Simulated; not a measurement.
# Sn3GeSe4: levels at named points, part 2 of 4

Aim: the gap, band edges and levels at named points of Sn3GeSe4.

DFT PBE+D3(BJ), scalar-relativistic, plane waves, PAW. The steps go on from the part before.

**4. The relaxation**

input.yaml reads:

```yaml
crystal:
  lattice:
    - [11.4602309473, -0.005447961, 0.0]
    - [-0.0039977157, 8.2491071722, 0.0]
    - [0.0, 0.0, 4.3481377413]
  atoms:
    - { symbol: Ge, position: [0.1335361148, 0.1252660604, 0.1143786002] }
    - { symbol: Sn, position: [0.1180070207, 0.6249223686, 0.0900409342] }
    - { symbol: Ge, position: [0.3664638852, 0.3747339396, 0.6143786002] }
    - { symbol: Sn, position: [0.3819929793, 0.8750776314, 0.5900409342] }
    - { symbol: Sn, position: [0.6177187535, 0.126129215, 0.4120619935] }
    - { symbol: Sn, position: [0.6166322529, 0.623493392, 0.4100537996] }
    - { symbol: Sn, position: [0.8822812465, 0.373870785, 0.9120619935] }
    - { symbol: Sn, position: [0.8833677471, 0.876506608, 0.9100537996] }
    - { symbol: Se, position: [0.3548569114, 0.1316088664, 0.0161533364] }
    - { symbol: Se, position: [0.3565213707, 0.6176873666, 0.0109051909] }
    - { symbol: Se, position: [0.1451430886, 0.3683911336, 0.5161533364] }
    - { symbol: Se, position: [0.1434786293, 0.8823126334, 0.5109051909] }
    - { symbol: Se, position: [0.8577695533, 0.1252244532, 0.4716529852] }
    - { symbol: Se, position: [0.857305824, 0.6250336773, 0.47475316] }
    - { symbol: Se, position: [0.6422304467, 0.3747755468, 0.9716529852] }
    - { symbol: Se, position: [0.642694176, 0.8749663227, 0.97475316] }
basis:
  ecutwfc: 420
kpoints:
  mp_grid: { grid: [4, 4, 6] }
hamiltonian:
  xc: pbe
  dispersion: d3bj
scf:
  occupations: { method: gaussian, width: 0.02 }
output:
  forces: true
  stress: true
  eigenvalues: true
  write_density: true
  write_potential: true
  elf: true
  volumetric_format: npy
relax:
  adjacent_minimum: "off"
  f_tol: 0.005
  max_steps: 80
  cell: { stress_tol: 0.05 }
```

Run with:

```bash
$ dft run input.yaml --threads 4 --pin off --max-ram 10240MiB --backend cpu --events-out ev --progress --plain --runs-dir out
```

The log of the run:

```text
Warning: RAYON_NUM_THREADS=4 ignored (pool sized by the plan → 4); use --threads N
Engine: dft, x86_64-unknown-linux-gnu
Pseudopotentials: kind: paw
Pseudopotential: Ge, paw, valence charge 14, recommended cutoff 420 eV (normal), Ge.paw
Pseudopotential: Sn, paw, valence charge 14, recommended cutoff 420 eV (normal), Sn.paw
Pseudopotential: Se, paw, valence charge 16, recommended cutoff 420 eV (normal), Se.paw
Functional definition: PBE
  parameter kappa = 0.804
  parameter beta = 0.06672455060314922
  exchange = pbe_x(kappa = kappa, mu = beta*pi^2/3)
  correlation = pbe_c(beta = beta)
Crystal: 16 atoms, lattice volume = 411.058 Å³
Basis set: ecut = 420 eV, 8027 PW (Γ), exchange–correlation on 160×120×60 points (8 copies of the dense FFT grid, shifted against one another)
Bands: 144, of which v1, the nominal top of the filled ones, is band 120 counted from 1 (119 counted from 0)
Symmetry: 2 space group operations
Space group: P21 (ITA 4), of the structure as read, at distance tolerance 7.4e-5 Å
k-points: 40 of 96 (time reversal used)
Non-local potential: Ge, projectors of the file, l = 0: 2, l = 1: 2, l = 2: 3, l = 3: 1
Non-local potential: Sn, projectors of the file, l = 0: 2, l = 1: 2, l = 2: 2, l = 3: 2
Non-local potential: Se, projectors of the file, l = 0: 2, l = 1: 2, l = 2: 3, l = 3: 1
PAW form: soft (Blöchl's): semilocal exchange-correlation on the pseudo side does not see the compensation charge
PAW one-centre angular grid: Ge, 590 points (default); XC on 64 Gauss nodes
PAW one-centre angular grid: Sn, 590 points (default); XC on 64 Gauss nodes
PAW one-centre angular grid: Se, 590 points (default); XC on 64 Gauss nodes
Initial density: superposition of atomic densities (neutral atoms: chi_scale 0, normalization atom), corrected by the library's trained network
Initial wavefunctions: pseudopotential atomic-orbital guess
Functional: x = pbe(κ = 0.804, μ = 0.2195149727645171), c = pbe(β = 0.06672455060314922)
SCF iter   1: F=—  HF=-88499.653607 eV  |F-HF|=—  |Δ(HF+E_count)|=         —  Δρ=1.42e-3  dr2=1.40e-2  ethr=1.77e-3  ⟨swp⟩=6.3  Hψ=21414  notcnv=0  defer=27
preconditioner: auto → Resta (q_TF=auto, 2.494 Å⁻¹)  ε∞=2.9  [insulator: Δε(μ)=0.537 eV  Ē_g=15.658 eV  σ=0.020 eV  W_gap=1.00  n_scr=108 (ndim 8)  ℏωp=21.7 eV  f_vac=0.002  D(μ)=0.00/eV (n_scr^D=0)  ε∞_Penn≈2.9]
SCF iter   2: F=—  HF=-88499.647480 eV  |F-HF|=—  |Δ(HF+E_count)|=   6.13e-3  Δρ=7.44e-4  dr2=2.91e-3  ethr=5.84e-6  ⟨swp⟩=2.8  Hψ=11078  notcnv=0  defer=708
SCF iter   3: F=—  HF=-88499.647931 eV  |F-HF|=—  |Δ(HF+E_count)|=   4.51e-4  Δρ=2.69e-4  dr2=2.47e-4  ethr=1.21e-6  ⟨swp⟩=2.0  Hψ=8762  notcnv=0  defer=708
SCF iter   4: F=—  HF=-88499.647897 eV  |F-HF|=—  |Δ(HF+E_count)|=   3.43e-5  Δρ=1.08e-4  dr2=3.70e-5  ethr=1.03e-7  ⟨swp⟩=2.0  Hψ=9842  notcnv=0  defer=708
SCF iter   5: F=—  HF=-88499.647913 eV  |F-HF|=—  |Δ(HF+E_count)|=   1.67e-5  Δρ=2.55e-5  dr2=2.81e-6  ethr=1.54e-8  ⟨swp⟩=2.0  Hψ=7842  notcnv=0  defer=708
SCF iter   6: F=—  HF=-88499.647913 eV  |F-HF|=—  |Δ(HF+E_count)|=   9.17e-8  Δρ=9.83e-6  dr2=3.65e-7  ethr=1.17e-9  ⟨swp⟩=2.0  Hψ=9842  notcnv=0  defer=708
SCF iter   7: F=-88499.647913 eV  HF=-88499.647913 eV  |F-HF|=5.53e-10  |Δ(HF+E_count)|=   1.24e-7  Δρ=1.88e-6  dr2=1.80e-8  ethr=4.17e-11  ⟨swp⟩=14.1  Hψ=48163  notcnv=0
WARN: dispersion: an atom stands within reach of a switch of its C6 between two reference coordination numbers of its element: through that C6 alone, e_disp changes by 0.025 eV or more while the distances to its neighbours run over a stretch of 0.05 Å that contains this geometry (sites counted from 0 in the run's list of atoms or, in a supercell that it derives, in that cell's: here a list of 16) — site 0 (Ge): coordination number 3.247 (about 3.01 to 3.49 with every neighbour 0.05 Å farther or nearer), switch near 3.408 between the references 2.919 (weight 0.78) and 3.897 (weight 0.22), e_disp changing by some 0.03 eV; site 2 (Ge): coordination number 3.247 (about 3.01 to 3.49 with every neighbour 0.05 Å farther or nearer), switch near 3.408 between the references 2.919 (weight 0.78) and 3.897 (weight 0.22), e_disp changing by some 0.03 eV; some 0.07 eV in sum. This is how the published method behaves, and the energy and the forces stay consistent. Where you compare this geometry's total energy with another's, compare their components.e_disp too, and, where the geometries are yours to choose, keep both on one side of the switch, which a site's coordination number tells: a relaxation that ends in reach of it can search the other side under relax.adjacent_minimum: search, except where no move that the cell, the constraints and the symmetry allow carries the atom there
SCF 1 converged in 7 iterations: F = -88499.647913 eV  dr2 = 1.80e-8
relax step   1: F+E_penalty+E_count = -88499.64791327 eV  Δ(F+E_penalty+E_count) = +0.000e0 eV  max|allowed force component| = 4.301e-2 eV/Å  Δτ_max = 0.0000 Å  P = -0.123 GPa  Ω = 411.058 Å³  (7 SCF iters, dr2 threshold 1.00e-7 eV, accepted)
[... from here on, the SCF cycles and remarks between the steps are left out ...]
relax step   2: F+E_penalty+E_count = -88499.64862849 eV  Δ(F+E_penalty+E_count) = -7.152e-4 eV  max|allowed force component| = 5.149e-2 eV/Å  Δτ_max = 0.0230 Å  P = +0.229 GPa  Ω = 407.463 Å³  energy of the carried Pulay correction = +5.725e-4 eV  (6 SCF iters, dr2 threshold 2.31e-7 eV, accepted)
relax step   3: F+E_penalty+E_count = -88499.65296752 eV  Δ(F+E_penalty+E_count) = -4.339e-3 eV  max|allowed force component| = 2.952e-2 eV/Å  Δτ_max = 0.0149 Å  P = +0.000 GPa  Ω = 409.807 Å³  energy of the carried Pulay correction = +1.987e-4 eV  (6 SCF iters, dr2 threshold 3.66e-7 eV, accepted)
relax step   4: F+E_penalty+E_count = -88499.65224998 eV  Δ(F+E_penalty+E_count) = +7.175e-4 eV  max|allowed force component| = 7.387e-2 eV/Å  Δτ_max = 0.0296 Å  P = +0.121 GPa  Ω = 410.258 Å³  energy of the carried Pulay correction = +1.270e-4 eV  (6 SCF iters, dr2 threshold 5.45e-8 eV, rejected (line search))
relax step   5: F+E_penalty+E_count = -88499.65459776 eV  Δ(F+E_penalty+E_count) = -1.630e-3 eV  max|allowed force component| = 8.139e-3 eV/Å  Δτ_max = 0.0142 Å  P = -0.002 GPa  Ω = 410.357 Å³  energy of the carried Pulay correction = +1.114e-4 eV  (8 SCF iters, accepted)
relax step   6: F+E_penalty+E_count = -88499.65454466 eV  Δ(F+E_penalty+E_count) = +5.310e-5 eV  max|allowed force component| = 1.769e-2 eV/Å  Δτ_max = 0.0232 Å  P = +0.022 GPa  Ω = 410.455 Å³  energy of the carried Pulay correction = +9.570e-5 eV  (7 SCF iters, dr2 threshold 4.14e-9 eV, rejected (line search))
relax step   7: F+E_penalty+E_count = -88499.65515832 eV  Δ(F+E_penalty+E_count) = -5.606e-4 eV  max|allowed force component| = 3.237e-3 eV/Å  Δτ_max = 0.0116 Å  P = -0.002 GPa  Ω = 410.594 Å³  energy of the carried Pulay correction = +7.368e-5 eV  (8 SCF iters, accepted)
relax step   8: F+E_penalty+E_count = -88499.65519355 eV  Δ(F+E_penalty+E_count) = -3.523e-5 eV  max|allowed force component| = 5.144e-3 eV/Å  Δτ_max = 0.0057 Å  P = +0.003 GPa  Ω = 410.686 Å³  energy of the carried Pulay correction = +5.906e-5 eV  (7 SCF iters, accepted)
relax step   9: F+E_penalty+E_count = -88499.65519202 eV  Δ(F+E_penalty+E_count) = +1.529e-6 eV  max|allowed force component| = 2.312e-3 eV/Å  Δτ_max = 0.0022 Å  P = -0.002 GPa  Ω = 410.724 Å³  energy of the carried Pulay correction = +5.303e-5 eV  (6 SCF iters, dr2 threshold 1.65e-9 eV, accepted)
relax step  10: F+E_penalty+E_count = -88499.65512372 eV  Δ(F+E_penalty+E_count) = +6.830e-5 eV  max|allowed force component| = 2.307e-3 eV/Å  Δτ_max = 0.0000 Å  P = -0.002 GPa  Ω = 410.724 Å³  stress off target by 7.45e-3 GPa  SCF on the basis re-selected at this cell (its energy is not comparable with the rows above)  (6 SCF iters)
basis re-selected at this cell: Δ(F+E_penalty+E_count) = +6.830e-5 eV, ΔP = +0.000 GPa vs the last step (what re-selecting the basis moved, of the pressure what is left beyond the Pulay correction that the steps carried, after the strain that the cell walked since its last selection, with what the two solves' SCF thresholds leave and, on support functions, any second-order correction that the steps lacked; it is no measure of the basis error at this ecutwfc). This SCF's stress stands 7.45e-3 GPa from its target on what of the cell is left free (relax.cell.stress_tol is 5.00e-2 GPa) and its largest allowed force component is 2.31e-3 eV/Å (relax.f_tol is 5.00e-3 eV/Å): within both
dispersion: the relaxed geometry stands within reach of a switch of an atom's C6, across which e_disp changes (each atom's share, over what another start of this relaxation can change, counted as every distance, since the cell relaxes too: site 0 (Ge), some 0.03 eV, crossed with nearer neighbours; site 1 (Sn), some 0.03 eV, crossed with farther neighbours; site 2 (Ge), some 0.03 eV, crossed with nearer neighbours; site 3 (Sn), some 0.03 eV, crossed with farther neighbours; and 4 more; some 0.24 eV in sum): a start on the other side of the switch can end at another minimum, lower or higher, and the walk did not compare the two: the deck asks for no search across the switch (relax.adjacent_minimum is not search) (hamiltonian.dispersion, Limitations)
SCF converged after 6 iterations
Free energy (F): -88499.655124 eV
Harris-Foulkes:  -88499.655124 eV  (|F-HF|=1.46e-11)
Internal energy: -88499.655124 eV  (E = F + TS)
E sigma→0 (E₀):  -88499.655124 eV
Fermi energy:    9.330410 eV
--- Per-component energies (eV) ---
  E_band       = -3843.780896
  E_kinetic    = 2280.275469
  E_local      = -29237.195460  (includes V_loc(G=0)·N_el)
  E_nonlocal   = -4134.000504
  E_hartree    = 14851.237209
  E_xc         = -3284.397563
  E_vxc        = -1493.945056  (∫ρ·V_xc dr)
  E_paw        = -44122.052693  (= ΣΔE_a)
  E_vpaw       = -961.385926  (= ΣTr[D̂ρ^β])
  E_aug_tail   = -0.004151  (compensation charges beyond the density's cutoff)
  E_ewald      = -24847.694006
  E_disp       = -5.823426  (pairwise vdW)
  E_smearing   = -0.000000  (= −TS)
  E_closure    = -0.000000  (closes the sum)
  Σ components = -88499.655124   (vs F -88499.655124, Δ=0.00e0)
--- Forces (eV/Å), atoms counted from 1 ---
  atom   1  Ge    -0.00230744    -0.00184041     0.00057025
  atom   2  Sn    -0.00000267    -0.00070726    -0.00032113
  atom   3  Ge     0.00230744     0.00184041     0.00057025
  atom   4  Sn     0.00000267     0.00070726    -0.00032113
  atom   5  Sn     0.00004414     0.00055609     0.00182254
  atom   6  Sn     0.00114365    -0.00003361    -0.00108152
  atom   7  Sn    -0.00004414    -0.00055609     0.00182254
  atom   8  Sn    -0.00114365     0.00003361    -0.00108152
  atom   9  Se    -0.00047162     0.00080010    -0.00010888
  atom  10  Se     0.00031702    -0.00033767    -0.00017028
  atom  11  Se     0.00047162    -0.00080010    -0.00010888
  atom  12  Se    -0.00031702     0.00033767    -0.00017028
  atom  13  Se     0.00054717    -0.00118548     0.00022358
  atom  14  Se     0.00018163     0.00150886    -0.00093460
  atom  15  Se    -0.00054717     0.00118548     0.00022358
  atom  16  Se    -0.00018163    -0.00150886    -0.00093460
  max |Σ_I F_I| component: 6.79e-8 eV/Å
--- Stress (GPa, compression-positive) ---
       -0.003443       0.004895       0.000000
        0.004895      -0.001483       0.000000
        0.000000       0.000000      -0.001824
  P = ⅓ Tr σ = -0.0022 GPa (-0.022 kbar)
--- Band table (eV; the first three rows and the last of 40) ---
  k-point 0: bands = ["-38.5810", "-38.5809", "-38.5799", "-38.5798", "-38.5522", "-38.5522", "-38.5442", "-38.5441", "-38.5361", "-38.5360", "-38.5039", "-38.5038", "-38.5004", "-38.5004", "-38.4812", "-38.4812", "-38.4680", "-38.4679", "-38.4633", "-38.4632", "-38.3607", "-38.3606", "-38.3586", "-38.3586", "-38.3471", "-38.3470", "-38.3454", "-38.3453", "-38.3425", "-38.3424", "-38.3361", "-38.3360", "-38.3335", "-38.3334", "-38.3326", "-38.3325", "-38.3289", "-38.3288", "-38.3257", "-38.3256", "-15.6969", "-15.6959", "-15.6920", "-15.6905", "-15.6697", "-15.6668", "-15.6602", "-15.6586", "-15.6501", "-15.6486", "-12.4157", "-12.4140", "-12.4117", "-12.4076", "-12.4005", "-12.3917", "-12.3835", "-12.3805", "-12.3658", "-12.3623", "-12.3185", "-12.3149", "-12.3148", "-12.3077", "-12.3027", "-12.3001", "-12.2951", "-12.2938", "-12.2937", "-12.2866", "-12.2834", "-12.2767", "-12.2714", "-12.2713", "-12.2635", "-12.2628", "-12.2569", "-12.2556", "-12.2495", "-12.2483", "-5.0020", "-4.5584", "-3.8927", "-3.8739", "-3.8650", "-3.6919", "-3.6914", "-3.3358", "0.7697", "0.9062", "1.5612", "1.7488", "1.8377", "2.7946", "3.3164", "3.7363", "4.1439", "5.3620", "5.3889", "5.5480", "5.5624", "5.6385", "6.0405", "6.1121", "6.5231", "6.6797", "6.7702", "6.8504", "6.8513", "7.0784", "7.2389", "7.2651", "7.4406", "7.6959", "7.9413", "8.0276", "8.1844", "8.2090", "8.2418", "8.4934", "9.6209", "9.9766", "9.9783", "10.3098", "10.3223", "10.6708", "10.6753", "11.3818", "11.4005", "11.7803", "11.7963", "11.9971", "12.0546", "12.2777", "12.4246", "12.5195", "13.0707", "13.6362", "13.6556", "13.7454", "14.0507", "14.0567", "14.4074", "14.9456"]
[... 3 lines left out ...]
--- Relaxed structure (9 steps of the walk, 7 accepted, 1 SCFs on fresh bases) ---
  F+E_penalty+E_count = -88499.65512372 eV   max|allowed force component| = 2.307e-3 eV/Å   (the final SCF, on the basis selected at the relaxed cell)
  cell:  # Å, volume = 410.7240 Å³
    - [11.390058338656678, -0.0054617144548105645, 0.0]
    - [-0.004000472924433363, 8.212639428517017, 0.0]
    - [0.0, 0.0, 4.390778275808406]
  atoms:
    - { symbol: Ge, position: [0.13177874497018038, 0.12598595531055137, 0.12290268914951742] }
    - { symbol: Sn, position: [0.11596710941989351, 0.6255059213888439, 0.09875821894210514] }
    - { symbol: Ge, position: [0.36822125502981967, 0.3740140446894485, 0.6229026891495175] }
    - { symbol: Sn, position: [0.38403289058010665, 0.8744940786111559, 0.5987582189421051] }
    - { symbol: Sn, position: [0.6164397987999608, 0.12636683037169277, 0.40458702298701854] }
    - { symbol: Sn, position: [0.6158412043822549, 0.6231529547989766, 0.4016169417627424] }
    - { symbol: Sn, position: [0.8835602012000392, 0.3736331696283071, 0.9045870229870184] }
    - { symbol: Sn, position: [0.8841587956177451, 0.8768470452010233, 0.9016169417627423] }
    - { symbol: Se, position: [0.35460830185805664, 0.13221254639306174, 0.01772918008277763] }
    - { symbol: Se, position: [0.35640198598300615, 0.6168185996330162, 0.011794534527150981] }
    - { symbol: Se, position: [0.14539169814194344, 0.3677874536069382, 0.5177291800827776] }
    - { symbol: Se, position: [0.14359801401699385, 0.8831814003669836, 0.5117945345271508] }
    - { symbol: Se, position: [0.8580167235155254, 0.12534222122808197, 0.4694598343417719] }
    - { symbol: Se, position: [0.8576887798062464, 0.6250107285662597, 0.47315157820691606] }
    - { symbol: Se, position: [0.6419832764844747, 0.374657778771918, 0.9694598343417714] }
    - { symbol: Se, position: [0.6423112201937541, 0.8749892714337402, 0.9731515782069157] }
```

Wall time 14 min (4 threads of Intel Xeon at 2.70GHz, shared host); peak memory 2.4 GiB.

Relaxation path:

```
step  E - E(step 1) (eV/cell)  largest force component (eV/Å)  pressure (GPa)  volume (Å³)
   1                   0.0000                          0.0430           -0.12       411.06
   2                  -0.0007                          0.0515            0.23       407.46
   3                  -0.0051                          0.0295            0.00       409.81
   4                  -0.0043                          0.0739            0.12       410.26
   5                  -0.0067                          0.0081            0.00       410.36
   6                  -0.0066                          0.0177            0.02       410.46
   7                  -0.0072                          0.0032            0.00       410.59
   8                  -0.0073                          0.0051            0.00       410.69
   9                  -0.0073                          0.0023            0.00       410.72
  10                  -0.0072                          0.0023            0.00       410.72
```

Step 1 is the start. Step 10 repeats the geometry before it on a plane-wave basis chosen anew for that cell, so its energy need not be comparable with the rows above. Steps 4, 6 were tried and not accepted.

|  | before | after | change |
| --- | --- | --- | --- |
| a (Å) | 11.460 | 11.390 | -0.6 % |
| b (Å) | 8.249 | 8.213 | -0.4 % |
| c (Å) | 4.348 | 4.391 | +1.0 % |
| volume (Å³/atom) | 25.69 | 25.67 | -0.1 % |
| shortest distance (Å) | 2.573 | 2.580 | +0.3 % |
| space group (0.01 Å) | P2_1 | P2_1 | same |

The run keeps the 2 symmetry operations of the start, so it could not have lowered the symmetry.

Density in a lattice plane of the grid's cell (edges 11.39 and 4.39 Å, at 0.125 of the third edge), which holds Ge and Sn and Se.

Ten even steps from '0' (0.03 e/Å³) to '9' (42.33 e/Å³):
```
000000000000000000000000
000000000000000000000000
000000000000000000000000
000000000000000100004500
000000000000001300001100
000000000000000000000000
000920001100000000000000
000000005500000000000000
```
Columns run along the first of these edges and rows up along the second, over one cell in 24 and 8 even steps from the bottom left corner. Atoms in the plane (fractional): Ge at (0.13, 0.12), Sn at (0.62, 0.40), Se at (0.35, 0.02), Se at (0.86, 0.47).

ELF in the same plane.

Ten even steps from '0' (0.00) to '9' (0.84):
```
168653688886100000001110
001110267751023210257752
100000012210364433688886
200110000001551023893298
113332123311440013797698
154233479983243232489984
373004797898122221124421
386234882398200110000000
```
Columns run along the first of these edges and rows up along the second, over one cell in 24 and 8 even steps from the bottom left corner. Atoms in the plane (fractional): Ge at (0.13, 0.12), Sn at (0.62, 0.40), Se at (0.35, 0.02), Se at (0.86, 0.47).

Both are smooth fields of the valence electrons: close to the nuclei they are not physical.

Outside the cores ELF peaks at 0.85 beside Se, off the lines to its neighbours, 0.8 Å from Se; 0.81 in the shell around Se, 0.9 Å from Se; 0.75 beside Ge, off the lines to its neighbours, 1.2 Å from Ge.

[end of part 2 of 4]
